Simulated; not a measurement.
# BeAgF4: one candidate of a structure search, part 2 of 4

Where does this trial cell of BeAgF4 go when cell and atoms are let free?

DFT PBE, scalar-relativistic, plane waves, PAW.

### 3 Coarse relaxation

Input file input.yaml:

```yaml
crystal:
  lattice:
    - [3.23891693, 0.0, 0.0]
    - [0.0, 3.23891693, 0.0]
    - [0.0, 0.0, 5.77595581]
  atoms:
    - { symbol: Be, position: [0.0, 0.0, 0.0] }
    - { symbol: Ag, position: [0.5, 0.5, 0.5] }
    - { symbol: F, position: [0.0, 0.0, 0.71678858] }
    - { symbol: F, position: [0.5, 0.0, 0.0] }
    - { symbol: F, position: [0.0, 0.5, 0.0] }
    - { symbol: F, position: [0.0, 0.0, 0.28321142] }
basis:
  ecutwfc: 420
kpoints:
  mp_grid: { grid: [6, 6, 4] }
hamiltonian:
  xc: pbe
scf:
  occupations: { method: gaussian, width: 0.1 }
  lower_state_search: "off"
output:
  forces: true
  stress: true
  eigenvalues: true
relax:
  adjacent_minimum: "off"
  f_tol: 0.04
  max_steps: 70
  cell: { stress_tol: 0.4 }
```

The run is started by

```console
$ dft run input.yaml --threads 1 --pin off --max-ram 2048MiB --backend cpu --events-out ev --progress --plain --runs-dir out
```

What it wrote:

```text
Warning: RAYON_NUM_THREADS=1 ignored (pool sized by the plan → 1); use --threads N
Engine: dft, aarch64-unknown-linux-gnu
Pseudopotentials: kind: paw
Pseudopotential: Be, paw, valence charge 2, recommended cutoff 420 eV (normal), Be.paw
Pseudopotential: Ag, paw, valence charge 19, recommended cutoff 420 eV (normal), Ag.paw
Pseudopotential: F, paw, valence charge 7, recommended cutoff 420 eV (normal), F.paw
Functional definition: PBE
  parameter kappa = 0.804
  parameter beta = 0.06672455060314922
  exchange = pbe_x(kappa = kappa, mu = beta*pi^2/3)
  correlation = pbe_c(beta = beta)
Crystal: 6 atoms, lattice volume = 60.593 Å³
Basis set: ecut = 420 eV, 1187 PW (Γ), exchange–correlation on 48×48×80 points (8 copies of the dense FFT grid, shifted against one another)
Bands: 31, of which v1, the nominal top of the filled ones, is band 25 counted from 1 (24 counted from 0)
Symmetry: 16 space group operations
Space group: P4/mmm (ITA 123), of the structure as read, at distance tolerance 3.9e-5 Å
k-points: 30 of 144
Non-local potential: Be, projectors of the file, l = 0: 2, l = 1: 2, l = 2: 1
Non-local potential: Ag, projectors of the file, l = 0: 3, l = 1: 2, l = 2: 2, l = 3: 1
Non-local potential: F, projectors of the file, l = 0: 2, l = 1: 2, l = 2: 1
PAW form: soft (Blöchl's): semilocal exchange-correlation on the pseudo side does not see the compensation charge
PAW one-centre angular grid: Be, 110 points (default); XC on 64 Gauss nodes
PAW one-centre angular grid: Ag, 590 points (default); XC on 64 Gauss nodes
PAW one-centre angular grid: F, 110 points (default); XC on 64 Gauss nodes
Initial density: superposition of atomic densities (neutral atoms: chi_scale 0, normalization atom), corrected by the library's trained network
Initial wavefunctions: pseudopotential atomic-orbital guess
Functional: x = pbe(κ = 0.804, μ = 0.2195149727645171), c = pbe(β = 0.06672455060314922)
SCF iter   1: F=—  HF=-10915.641699 eV  |F-HF|=—  |Δ(HF+E_count)|=         —  Δρ=9.31e-3  dr2=5.14e-2  ethr=1.77e-3  ⟨swp⟩=6.1  Hψ=4089  notcnv=0  defer=7
preconditioner: auto → LDOS  [metal: Δε(μ)=0.004 eV  Ē_g=17.018 eV  σ=0.100 eV  W_gap=0.02  n_scr=16 (ndim 8)  ℏωp=30.5 eV  f_vac=0.037  D(μ)=7.52/eV (n_scr^D=108)  β→1.0]
SCF iter   2: F=—  HF=-10915.640598 eV  |F-HF|=—  |Δ(HF+E_count)|=   1.10e-3  Δρ=6.16e-3  dr2=6.24e-3  ethr=1.05e-4  ⟨swp⟩=1.0  Hψ=1170  notcnv=0  defer=13
SCF iter   3: F=—  HF=-10915.639914 eV  |F-HF|=—  |Δ(HF+E_count)|=   6.83e-4  Δρ=2.50e-3  dr2=5.93e-3  ethr=1.27e-5  ⟨swp⟩=1.2  Hψ=886  notcnv=0  defer=13
SCF iter   4: F=—  HF=-10915.639751 eV  |F-HF|=—  |Δ(HF+E_count)|=   1.63e-4  Δρ=1.35e-3  dr2=2.03e-3  ethr=1.21e-5  ⟨swp⟩=1.0  Hψ=879  notcnv=0  defer=13
SCF iter   5: F=—  HF=-10915.639635 eV  |F-HF|=—  |Δ(HF+E_count)|=   1.16e-4  Δρ=6.50e-4  dr2=3.67e-4  ethr=4.14e-6  ⟨swp⟩=1.0  Hψ=879  notcnv=0  defer=13
SCF iter   6: F=—  HF=-10915.639601 eV  |F-HF|=—  |Δ(HF+E_count)|=   3.38e-5  Δρ=4.47e-4  dr2=1.36e-4  ethr=7.49e-7  ⟨swp⟩=1.0  Hψ=879  notcnv=0  defer=13
SCF iter   7: F=—  HF=-10915.639584 eV  |F-HF|=—  |Δ(HF+E_count)|=   1.69e-5  Δρ=2.01e-4  dr2=2.05e-5  ethr=2.78e-7  ⟨swp⟩=1.0  Hψ=881  notcnv=0  defer=13
SCF iter   8: F=—  HF=-10915.639078 eV  |F-HF|=—  |Δ(HF+E_count)|=   5.06e-4  Δρ=4.60e-5  dr2=1.16e-6  ethr=4.19e-8  ⟨swp⟩=2.1  Hψ=1396  notcnv=0  defer=13
SCF iter   9: F=-10915.639078 eV  HF=-10915.639078 eV  |F-HF|=6.06e-9  |Δ(HF+E_count)|=   1.69e-8  Δρ=5.69e-6  dr2=1.31e-8  ethr=2.04e-10  ⟨swp⟩=7.4  Hψ=4031  notcnv=0
SCF 1 converged in 9 iterations: F = -10915.639078 eV  dr2 = 1.31e-8
relax step   1: F+E_penalty+E_count = -10915.63907789 eV  Δ(F+E_penalty+E_count) = +0.000e0 eV  max|allowed force component| = 2.153e0 eV/Å  Δτ_max = 0.0000 Å  P = +14.188 GPa  Ω = 60.593 Å³  (9 SCF iters, dr2 threshold 1.00e-7 eV, accepted)
Crystal: 6 atoms, lattice volume = 63.340 Å³
Basis set: ecut = 420 eV, 1259 PW (Γ), exchange–correlation on 48×48×80 points (8 copies of the dense FFT grid, shifted against one another)
Initial density: handed on by an earlier stage of this run
Initial wavefunctions: those handed on with the density
SCF iter   1: F=—  HF=-10916.040065 eV  |F-HF|=—  |Δ(HF+E_count)|=         —  Δρ=3.74e-2  dr2=1.55e0  ethr=3.10e-3  ⟨swp⟩=5.6  Hψ=3627  notcnv=0  defer=6
preconditioner: auto → LDOS  [metal: Δε(μ)=0.008 eV  Ē_g=16.816 eV  σ=0.100 eV  W_gap=0.04  n_scr=16 (ndim 8)  ℏωp=29.9 eV  f_vac=0.045  D(μ)=9.42/eV (n_scr^D=148)  β→1.0]
SCF iter   2: F=—  HF=-10915.950747 eV  |F-HF|=—  |Δ(HF+E_count)|=   8.93e-2  Δρ=3.19e-2  dr2=2.31e-1  ethr=3.10e-3  ⟨swp⟩=2.0  Hψ=1296  notcnv=0  defer=48
SCF iter   3: F=—  HF=-10915.936671 eV  |F-HF|=—  |Δ(HF+E_count)|=   1.41e-2  Δρ=1.22e-2  dr2=1.14e-1  ethr=4.72e-4  ⟨swp⟩=2.0  Hψ=942  notcnv=0  defer=51
SCF iter   4: F=—  HF=-10915.935702 eV  |F-HF|=—  |Δ(HF+E_count)|=   9.69e-4  Δρ=1.03e-2  dr2=5.09e-2  ethr=2.32e-4  ⟨swp⟩=2.0  Hψ=941  notcnv=0  defer=51
SCF iter   5: F=—  HF=-10915.932804 eV  |F-HF|=—  |Δ(HF+E_count)|=   2.90e-3  Δρ=6.77e-3  dr2=2.90e-2  ethr=1.04e-4  ⟨swp⟩=1.0  Hψ=1101  notcnv=0  defer=51
SCF iter   6: F=—  HF=-10915.930175 eV  |F-HF|=—  |Δ(HF+E_count)|=   2.63e-3  Δρ=6.16e-3  dr2=3.05e-2  ethr=5.92e-5  ⟨swp⟩=1.0  Hψ=899  notcnv=0  defer=51
SCF iter   7: F=—  HF=-10915.928731 eV  |F-HF|=—  |Δ(HF+E_count)|=   1.44e-3  Δρ=2.74e-3  dr2=7.01e-3  ethr=5.92e-5  ⟨swp⟩=1.0  Hψ=908  notcnv=0  defer=51
SCF iter   8: F=—  HF=-10915.928355 eV  |F-HF|=—  |Δ(HF+E_count)|=   3.76e-4  Δρ=5.71e-4  dr2=3.95e-4  ethr=1.43e-5  ⟨swp⟩=1.0  Hψ=879  notcnv=0  defer=51
SCF iter   9: F=—  HF=-10915.927586 eV  |F-HF|=—  |Δ(HF+E_count)|=   7.69e-4  Δρ=8.13e-5  dr2=3.63e-6  ethr=8.06e-7  ⟨swp⟩=1.0  Hψ=879  notcnv=0  defer=51
SCF iter  10: F=-10915.927586 eV  HF=-10915.927586 eV  |F-HF|=7.89e-8  |Δ(HF+E_count)|=   4.52e-7  Δρ=1.90e-5  dr2=1.39e-7  ethr=1.22e-9  ⟨swp⟩=7.6  Hψ=3922  notcnv=0
SCF 2 converged in 10 iterations: F = -10915.927586 eV  dr2 = 1.39e-7
relax step   2: F+E_penalty+E_count = -10915.92758592 eV  Δ(F+E_penalty+E_count) = -2.885e-1 eV  max|allowed force component| = 1.179e0 eV/Å  Δτ_max = 0.0427 Å  P = +6.515 GPa  Ω = 63.340 Å³  energy of the carried Pulay correction = -1.287e-2 eV  (10 SCF iters, dr2 threshold 6.00e-7 eV, accepted)
Crystal: 6 atoms, lattice volume = 66.290 Å³
Basis set: ecut = 420 eV, 1293 PW (Γ), exchange–correlation on 48×48×80 points (8 copies of the dense FFT grid, shifted against one another)
iter 1 solved again at ethr=2.56e-3 eV; its pass at ethr=3.10e-3 eV (dr2=1.25e0 eV) is discarded
SCF iter   1: F=—  HF=-10916.140779 eV  |F-HF|=—  |Δ(HF+E_count)|=         —  Δρ=3.36e-2  dr2=1.25e0  ethr=2.56e-3  ⟨swp⟩=1.2  Hψ=4450  notcnv=0
preconditioner: auto → LDOS  [metal: Δε(μ)=0.012 eV  Ē_g=16.328 eV  σ=0.100 eV  W_gap=0.07  n_scr=16 (ndim 8)  ℏωp=29.2 eV  f_vac=0.062  D(μ)=9.28/eV (n_scr^D=148)  β→1.0]
SCF iter   2: F=—  HF=-10916.093734 eV  |F-HF|=—  |Δ(HF+E_count)|=   4.70e-2  Δρ=3.48e-2  dr2=3.85e-1  ethr=2.56e-3  ⟨swp⟩=2.0  Hψ=1104  notcnv=0
SCF iter   3: F=—  HF=-10916.068252 eV  |F-HF|=—  |Δ(HF+E_count)|=   2.55e-2  Δρ=1.46e-2  dr2=7.15e-2  ethr=7.87e-4  ⟨swp⟩=2.0  Hψ=1218  notcnv=0  defer=14
SCF iter   4: F=—  HF=-10916.068021 eV  |F-HF|=—  |Δ(HF+E_count)|=   2.31e-4  Δρ=1.02e-2  dr2=9.91e-2  ethr=1.46e-4  ⟨swp⟩=2.0  Hψ=976  notcnv=0  defer=14
SCF iter   5: F=—  HF=-10916.065290 eV  |F-HF|=—  |Δ(HF+E_count)|=   2.73e-3  Δρ=7.02e-3  dr2=3.30e-2  ethr=1.46e-4  ⟨swp⟩=1.0  Hψ=878  notcnv=0  defer=14
SCF iter   6: F=—  HF=-10916.063429 eV  |F-HF|=—  |Δ(HF+E_count)|=   1.86e-3  Δρ=4.37e-3  dr2=1.15e-2  ethr=6.74e-5  ⟨swp⟩=1.0  Hψ=936  notcnv=0  defer=22
SCF iter   7: F=—  HF=-10916.062304 eV  |F-HF|=—  |Δ(HF+E_count)|=   1.12e-3  Δρ=1.36e-3  dr2=1.26e-3  ethr=2.36e-5  ⟨swp⟩=1.0  Hψ=918  notcnv=0  defer=30
SCF iter   8: F=—  HF=-10916.062232 eV  |F-HF|=—  |Δ(HF+E_count)|=   7.19e-5  Δρ=4.86e-4  dr2=1.66e-4  ethr=2.57e-6  ⟨swp⟩=1.0  Hψ=1003  notcnv=0  defer=45
SCF iter   9: F=—  HF=-10916.061662 eV  |F-HF|=—  |Δ(HF+E_count)|=   5.70e-4  Δρ=1.06e-4  dr2=8.71e-6  ethr=3.39e-7  ⟨swp⟩=1.0  Hψ=881  notcnv=0  defer=46
SCF iter  10: F=—  HF=-10916.061662 eV  |F-HF|=—  |Δ(HF+E_count)|=   1.74e-7  Δρ=3.31e-5  dr2=9.74e-7  ethr=1.78e-8  ⟨swp⟩=1.0  Hψ=878  notcnv=0  defer=46
SCF iter  11: F=-10916.061662 eV  HF=-10916.061662 eV  |F-HF|=4.11e-9  |Δ(HF+E_count)|=  7.20e-10  Δρ=2.76e-6  dr2=6.09e-9  ethr=1.22e-9  ⟨swp⟩=7.2  Hψ=3119  notcnv=0
SCF 3 converged in 11 iterations: F = -10916.061662 eV  dr2 = 6.09e-9
relax step   3: F+E_penalty+E_count = -10916.06166233 eV  Δ(F+E_penalty+E_count) = -1.341e-1 eV  max|allowed force component| = 5.035e-1 eV/Å  Δτ_max = 0.0361 Å  P = +0.125 GPa  Ω = 66.290 Å³  energy of the carried Pulay correction = -2.606e-2 eV  (11 SCF iters, dr2 threshold 6.00e-7 eV, accepted)
[... from here on, the SCF cycles and remarks between the steps are left out ...]
relax step   4: F+E_penalty+E_count = -10916.10594566 eV  Δ(F+E_penalty+E_count) = -4.428e-2 eV  max|allowed force component| = 1.512e-1 eV/Å  Δτ_max = 0.0366 Å  P = -0.659 GPa  Ω = 66.415 Å³  energy of the carried Pulay correction = -2.661e-2 eV  (8 SCF iters, dr2 threshold 6.00e-7 eV, accepted)
relax step   5: F+E_penalty+E_count = -10916.13552393 eV  Δ(F+E_penalty+E_count) = -2.958e-2 eV  max|allowed force component| = 2.639e-2 eV/Å  Δτ_max = 0.0287 Å  P = -0.326 GPa  Ω = 66.173 Å³  energy of the carried Pulay correction = -2.555e-2 eV  (9 SCF iters, dr2 threshold 6.00e-7 eV, accepted)
relax step   6: F+E_penalty+E_count = -10916.13693957 eV  Δ(F+E_penalty+E_count) = -1.416e-3 eV  max|allowed force component| = 4.141e-3 eV/Å  Δτ_max = 0.0047 Å  P = +0.048 GPa  Ω = 65.962 Å³  energy of the carried Pulay correction = -2.463e-2 eV  (8 SCF iters, dr2 threshold 4.77e-7 eV, accepted)
relax step   7: F+E_penalty+E_count = -10916.20407775 eV  Δ(F+E_penalty+E_count) = -6.714e-2 eV  max|allowed force component| = 4.408e-3 eV/Å  Δτ_max = 0.0000 Å  P = +1.767 GPa  Ω = 65.962 Å³  stress off target by 3.36e0 GPa  SCF on the basis re-selected at this cell (its energy is not comparable with the rows above)  (9 SCF iters)
relax step   8: F+E_penalty+E_count = -10916.21666855 eV  Δ(F+E_penalty+E_count) = -1.259e-2 eV  max|allowed force component| = 1.140e-2 eV/Å  Δτ_max = 0.0114 Å  P = +0.486 GPa  Ω = 67.153 Å³  energy of the carried Pulay correction = -6.568e-3 eV  (8 SCF iters, dr2 threshold 6.00e-7 eV, accepted)
relax step   9: F+E_penalty+E_count = -10916.21540308 eV  Δ(F+E_penalty+E_count) = +1.265e-3 eV  max|allowed force component| = 1.550e-2 eV/Å  Δτ_max = 0.0071 Å  P = -0.134 GPa  Ω = 67.878 Å³  energy of the carried Pulay correction = -1.115e-2 eV  (8 SCF iters, dr2 threshold 6.00e-7 eV, accepted)
relax step  10: F+E_penalty+E_count = -10916.23139199 eV  Δ(F+E_penalty+E_count) = -1.599e-2 eV  max|allowed force component| = 1.370e-2 eV/Å  Δτ_max = 0.0000 Å  P = +0.054 GPa  Ω = 67.878 Å³  stress off target by 4.90e-1 GPa  SCF on the basis re-selected at this cell (its energy is not comparable with the rows above)  (6 SCF iters)
relax step  11: F+E_penalty+E_count = -10916.23153594 eV  Δ(F+E_penalty+E_count) = -1.440e-4 eV  max|allowed force component| = 4.948e-3 eV/Å  Δτ_max = 0.0069 Å  P = +0.067 GPa  Ω = 68.070 Å³  energy of the carried Pulay correction = -1.134e-3 eV  (8 SCF iters, dr2 threshold 6.00e-7 eV, accepted)
iter 1 solved again at ethr=4.68e-7 eV; its pass at ethr=3.10e-3 eV (dr2=2.29e-4 eV) is discarded
SCF iter   1: F=—  HF=-10916.233308 eV  |F-HF|=—  |Δ(HF+E_count)|=         —  Δρ=9.68e-5  dr2=1.08e-6  ethr=4.68e-7  ⟨swp⟩=2.5  Hψ=6043  notcnv=0
preconditioner: auto → LDOS  [metal: Δε(μ)=0.023 eV  Ē_g=16.098 eV  σ=0.100 eV  W_gap=0.13  n_scr=16 (ndim 8)  ℏωp=28.8 eV  f_vac=0.080  D(μ)=8.55/eV (n_scr^D=140)  β→1.0]
SCF iter   2: F=—  HF=-10916.233049 eV  |F-HF|=—  |Δ(HF+E_count)|=   2.59e-4  Δρ=5.08e-5  dr2=1.34e-6  ethr=2.20e-9  ⟨swp⟩=2.3  Hψ=1569  notcnv=0
SCF iter   3: F=—  HF=-10916.233049 eV  |F-HF|=—  |Δ(HF+E_count)|=   9.82e-8  Δρ=9.12e-6  dr2=5.25e-8  ethr=2.20e-9  ⟨swp⟩=2.1  Hψ=1262  notcnv=0
SCF iter   4: F=—  HF=-10916.233049 eV  |F-HF|=—  |Δ(HF+E_count)|=   2.11e-8  Δρ=4.94e-6  dr2=1.45e-8  ethr=1.07e-10  ⟨swp⟩=2.5  Hψ=1657  notcnv=0
SCF iter   5: F=-10916.233049 eV  HF=-10916.233049 eV  |F-HF|=2.19e-9  |Δ(HF+E_count)|=   1.85e-9  Δρ=2.02e-6  dr2=2.72e-9  ethr=7.84e-12  ⟨swp⟩=2.5  Hψ=3478  notcnv=0
SCF 12 converged in 5 iterations: F = -10916.233049 eV  dr2 = 2.72e-9
relax step  12: F+E_penalty+E_count = -10916.23304876 eV  Δ(F+E_penalty+E_count) = -1.513e-3 eV  max|allowed force component| = 4.588e-3 eV/Å  Δτ_max = 0.0000 Å  P = +0.083 GPa  Ω = 68.070 Å³  stress off target by 2.28e-1 GPa  SCF on the basis re-selected at this cell (its energy is not comparable with the rows above)  (5 SCF iters)
basis re-selected at this cell: Δ(F+E_penalty+E_count) = -1.513e-3 eV, ΔP = +0.015 GPa vs the last step (what re-selecting the basis moved, of the pressure what is left beyond the Pulay correction that the steps carried, after the strain that the cell walked since its last selection, with what the two solves' SCF thresholds leave and, on support functions, any second-order correction that the steps lacked; it is no measure of the basis error at this ecutwfc). This SCF's stress stands 2.28e-1 GPa from its target on what of the cell is left free (relax.cell.stress_tol is 4.00e-1 GPa) and its largest allowed force component is 4.59e-3 eV/Å (relax.f_tol is 4.00e-2 eV/Å): within both
SCF converged after 5 iterations
Free energy (F): -10916.233049 eV
Harris-Foulkes:  -10916.233049 eV  (|F-HF|=2.19e-9)
Internal energy: -10916.190300 eV  (E = F + TS)
E sigma→0 (E₀):  -10916.211674 eV
Entropy (-TS):   -0.042749 eV (-7.125 meV/atom)
Fermi energy:    3.994416 eV
--- Per-component energies (eV) ---
  E_band       = -531.761209
  E_kinetic    = 1367.464784
  E_local      = -5159.514334  (includes V_loc(G=0)·N_el)
  E_nonlocal   = 382.920707
  E_hartree    = 2106.996115
  E_xc         = -518.496578
  E_vxc        = -657.592936  (∫ρ·V_xc dr)
  E_paw        = -4765.059819  (= ΣΔE_a)
  E_vpaw       = -679.040189  (= ΣTr[D̂ρ^β])
  E_aug_tail   = 0.008722  (compensation charges beyond the density's cutoff)
  E_ewald      = -4330.509897
  E_smearing   = -0.042749  (= −TS)
  E_closure    = -0.000000  (closes the sum)
  Σ components = -10916.233049   (vs F -10916.233049, Δ=0.00e0)
--- Forces (eV/Å), atoms counted from 1 ---
  atom   1  Be    -0.00000000    -0.00000000     0.00000000
  atom   2  Ag     0.00000000     0.00000000     0.00000000
  atom   3  F      0.00000000     0.00000000    -0.00458847
  atom   4  F     -0.00000000     0.00000000     0.00000000
  atom   5  F      0.00000000    -0.00000000     0.00000000
  atom   6  F      0.00000000     0.00000000     0.00458847
  max |Σ_I F_I| component: 1.86e-29 eV/Å
--- Stress (GPa, compression-positive) ---
        0.009710       0.000000       0.000000
        0.000000       0.009710       0.000000
        0.000000       0.000000       0.228300
  P = ⅓ Tr σ = 0.0826 GPa (0.826 kbar)
--- Band table (eV; the first three rows and the last of 30) ---
  k-point 0: bands = ["-85.2071", "-48.7085", "-48.6969", "-48.6969", "-18.2238", "-16.3924", "-16.1343", "-16.1329", "-1.3372", "-1.3372", "0.1889", "0.4302", "1.8258", "1.8488", "1.8488", "2.4946", "2.4946", "2.9212", "2.9565", "2.9643", "3.2995", "3.2995", "3.6122", "3.8583", "3.8583", "6.8601", "12.4376", "15.6225", "18.7428", "18.8973", "20.6721"]
  k-point 1: bands = ["-85.2071", "-48.7085", "-48.6969", "-48.6969", "-18.2186", "-16.4556", "-16.1343", "-16.0729", "-1.3375", "-1.3375", "-0.2952", "1.1288", "1.8217", "1.8757", "1.8757", "2.4533", "2.4533", "2.9265", "2.9548", "2.9565", "3.2979", "3.2979", "3.3043", "3.8770", "3.8770", "7.0949", "11.9187", "16.2936", "18.4213", "19.3587", "20.6652"]
  k-point 2: bands = ["-85.2071", "-48.7085", "-48.6969", "-48.6969", "-18.2133", "-16.5036", "-16.1343", "-16.0281", "-1.3381", "-1.3381", "-0.5081", "1.6793", "1.8177", "1.9060", "1.9060", "2.4084", "2.4084", "2.8161", "2.9313", "2.9565", "3.0149", "3.2961", "3.2961", "3.8947", "3.8947", "7.3351", "11.4749", "16.9992", "18.0593", "20.3920", "20.6584"]
  k-point 29: bands = ["-85.2052", "-48.7157", "-48.7157", "-48.7053", "-17.2323", "-17.2323", "-16.3311", "-15.9935", "-2.3937", "-0.2177", "0.5139", "0.9444", "0.9444", "0.9715", "0.9715", "2.7275", "2.7488", "2.7488", "2.8391", "3.2871", "3.3220", "3.5244", "4.0281", "4.0281", "4.3668", "11.0981", "13.9334", "13.9334", "14.9808", "15.5087", "18.4618"]
--- Relaxed structure (9 steps of the walk, 9 accepted, 3 SCFs on fresh bases) ---
  F+E_penalty+E_count = -10916.23304876 eV   max|allowed force component| = 4.588e-3 eV/Å   (the final SCF, on the basis selected at the relaxed cell)
  cell:  # Å, volume = 68.0703 Å³
    - [3.23295867372454, 3.5734001637415068e-34, 0.0]
    - [3.5734001637415068e-34, 3.23295867372454, 0.0]
    - [0.0, 0.0, 6.5126449780112035]
  atoms:
    - { symbol: Be, position: [-2.5337228684468496e-35, 3.4841108962599913e-36, 3.0033530952114523e-19] }
    - { symbol: Ag, position: [0.5, 0.5, 0.5] }
    - { symbol: F, position: [-1.0355551830550529e-35, -2.322740597506661e-37, 0.6866367364705236] }
    - { symbol: F, position: [0.5, 6.271399613267993e-36, 3.0033530952114523e-19] }
    - { symbol: F, position: [1.722699276484105e-36, 0.5, 3.0033530952114523e-19] }
    - { symbol: F, position: [-8.961907472046535e-36, 6.968221792519983e-37, 0.3133632635294765] }
```

Wall time 35 s (1 thread of Arm Neoverse V2, shared host); peak memory 0.36 GiB.

The steps of the relaxation:

| step | E - E(step 1) (eV/cell) | largest force component (eV/Å) | pressure (GPa) | volume (Å³) |
| --- | --- | --- | --- | --- |
| 1 | 0.0000 | 2.1531 | 14.19 | 60.59 |
| 2 | -0.2885 | 1.1795 | 6.51 | 63.34 |
| 3 | -0.4226 | 0.5035 | 0.12 | 66.29 |
| 4 | -0.4669 | 0.1512 | -0.66 | 66.41 |
| 5 | -0.4964 | 0.0264 | -0.33 | 66.17 |
| 6 | -0.4979 | 0.0041 | 0.05 | 65.96 |
| 7 | -0.5650 | 0.0044 | 1.77 | 65.96 |
| 8 | -0.5776 | 0.0114 | 0.49 | 67.15 |
| 9 | -0.5763 | 0.0155 | -0.13 | 67.88 |
| 10 | -0.5923 | 0.0137 | 0.05 | 67.88 |
| 11 | -0.5925 | 0.0049 | 0.07 | 68.07 |
| 12 | -0.5940 | 0.0046 | 0.08 | 68.07 |

Step 1 is the start. Steps 7, 10, 12 each repeat the geometry before them on a plane-wave basis chosen anew, so the energy can jump there without any move. The walk judges its steps with a correction for the finite basis (Pulay term) that this column leaves out, so accepted steps can climb here and lower ones be refused.

|  | before | after | change |
| --- | --- | --- | --- |
| a (Å) | 3.239 | 3.233 | -0.2 % |
| b (Å) | 3.239 | 3.233 | -0.2 % |
| c (Å) | 5.776 | 6.513 | +12.8 % |
| volume (Å³/atom) | 10.10 | 11.35 | +12.3 % |
| shortest distance (Å) | 1.619 | 1.616 | -0.2 % |
| space group (0.01 Å) | P4/mmm | P4/mmm | same |


The run keeps the 16 symmetry operations of the start, so it could not have lowered the symmetry.

(Continued in part 3 of 4.)
